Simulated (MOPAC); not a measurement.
## Al2BiP: one setting at a time in MOPAC

Simulated with MOPAC 23.2.5. This is a test of settings. The cell was built from a prototype and was relaxed with r2SCAN in plane waves (unnamed code). It may be hypothetical. All runs are without spin polarisation.

The symmetry is R3m (No. 160, trigonal); conventional cell a = 4.171 Å, c = 20.588 Å, 25.85 Å³ an atom. P has 4 Al at 2.38–2.50 Å; Bi has 4 Al at 2.65–2.73 Å; Al has 3 P at 2.50 Å and 1 Bi at 2.73 Å; Al has 1 P at 2.38 Å and 3 Bi at 2.65 Å.

The base run uses PM7 on a cluster of 108 atoms.

```
PM7 1SCF GRADIENTS AUX(PRECISION=6) THREADS=1
crystal as a cluster of 3x3x1 conventional cells

P 2.085606 1 1.204125 1 -13.734583 1
Bi 2.085606 1 1.204125 1 -3.399657 1
Al 2.085606 1 1.204125 1 -0.672492 1
Al 2.085606 1 1.204125 1 -11.359566 1
P 0.000000 1 4.816500 1 -13.734583 1
Bi 0.000000 1 4.816500 1 -3.399657 1
Al 0.000000 1 4.816500 1 -0.672492 1
Al 0.000000 1 4.816500 1 -11.359566 1
P 0.000000 1 2.408250 1 -6.871924 1
Bi 0.000000 1 2.408250 1 -17.124974 1
Al -0.000000 1 2.408250 1 -14.397809 1
Al 0.000000 1 2.408250 1 -4.496908 1
P 0.000000 1 0.000000 1 -0.009266 1
Bi 0.000000 1 0.000000 1 -10.262315 1
Al 0.000000 1 0.000000 1 -7.535150 1
Al 0.000000 1 0.000000 1 -18.222225 1
P -2.085606 1 8.428875 1 -13.734583 1
Bi -2.085606 1 8.428875 1 -3.399657 1
Al -2.085606 1 8.428875 1 -0.672492 1
Al -2.085606 1 8.428875 1 -11.359566 1
P -2.085606 1 6.020625 1 -6.871924 1
Bi -2.085606 1 6.020625 1 -17.124974 1
[... 72 lines left out ...]
Al 6.256817 1 6.020625 1 -14.397809 1
Al 6.256817 1 6.020625 1 -4.496908 1
P 6.256817 1 3.612375 1 -0.009266 1
Bi 6.256817 1 3.612375 1 -10.262315 1
Al 6.256817 1 3.612375 1 -7.535150 1
Al 6.256817 1 3.612375 1 -18.222225 1
P 4.171211 1 9.633000 1 -6.871924 1
Bi 4.171211 1 9.633000 1 -17.124974 1
Al 4.171211 1 9.633000 1 -14.397809 1
Al 4.171211 1 9.633000 1 -4.496908 1
P 4.171211 1 7.224750 1 -0.009266 1
Bi 4.171211 1 7.224750 1 -10.262315 1
Al 4.171211 1 7.224750 1 -7.535150 1
Al 4.171211 1 7.224750 1 -18.222225 1
Tv -6.256817 1 10.837125 1 0.000000 1
Tv 12.513634 1 0.000000 1 0.000000 1
Tv 0.000000 1 0.000000 1 -20.587975 1
```

Command: `mopac run.mop`. It took 94 s on 1 thread of Arm Neoverse V2, with other jobs on the host, peak memory 0.27 GiB.

It converged with a gap of 3.88 eV. MOPAC's gap is a Hartree-Fock orbital gap, usually far wider than a measured one, and its energy is the heat of formation.

Each further run moved one setting: CUTOFP (reach of the lattice sums in Å); method (Hamiltonian); cluster (size of the cluster in conventional cells). Changes are from the base run, which isn't itself converged in every setting; energies of another Hamiltonian, functional, basis or charge aren't compared.

| setting | how it ended | gap change (eV) | energy change (meV/atom) | time (s) |
| --- | --- | --- | --- | --- |
| CUTOFP = 40 | converged | 0.00 | 3.1 | 100 |
| method = PM6-ORG | refused | – | – | 0.04 |
| CUTOFP = 10 | converged | 0.03 | -57.2 | 95 |
| method = PM8 (poor on purpose) | refused | – | – | 0.03 |
| cluster = 1x1x1 (poor on purpose) | refused | – | – | 0.03 |

With method = PM6-ORG nothing was computed: the Hamiltonian has no parameters for an element here. With method = PM8 nothing was computed: the Hamiltonian has no parameters for an element here. With cluster = 1x1x1 nothing was computed: the program stopped at its input check.

The end of the log, shortened, for method = PM6-ORG:

```
    T3 =     0.0000000      0.0000000    -20.5879750
          CARTESIAN COORDINATES
    NO.       ATOM           X           Y           Z
          DATA ARE NOT AVAILABLE FOR ELEMENT NO. 13
          DATA ARE NOT AVAILABLE FOR ELEMENT NO. 83
          Parameters for some elements are missing
           Empirical Formula: P27 Bi27 Al54  =   108 atoms
 *     Error and normal termination messages reported in this calculation     *
 * Parameters for some elements are missing                                   *
 * JOB ENDED NORMALLY                                                         *
 TOTAL JOB TIME:             0.00 SECONDS
 == MOPAC DONE ==
```

Spin-orbit coupling is left out, which matters wherever the heavy atoms make up the band edges.
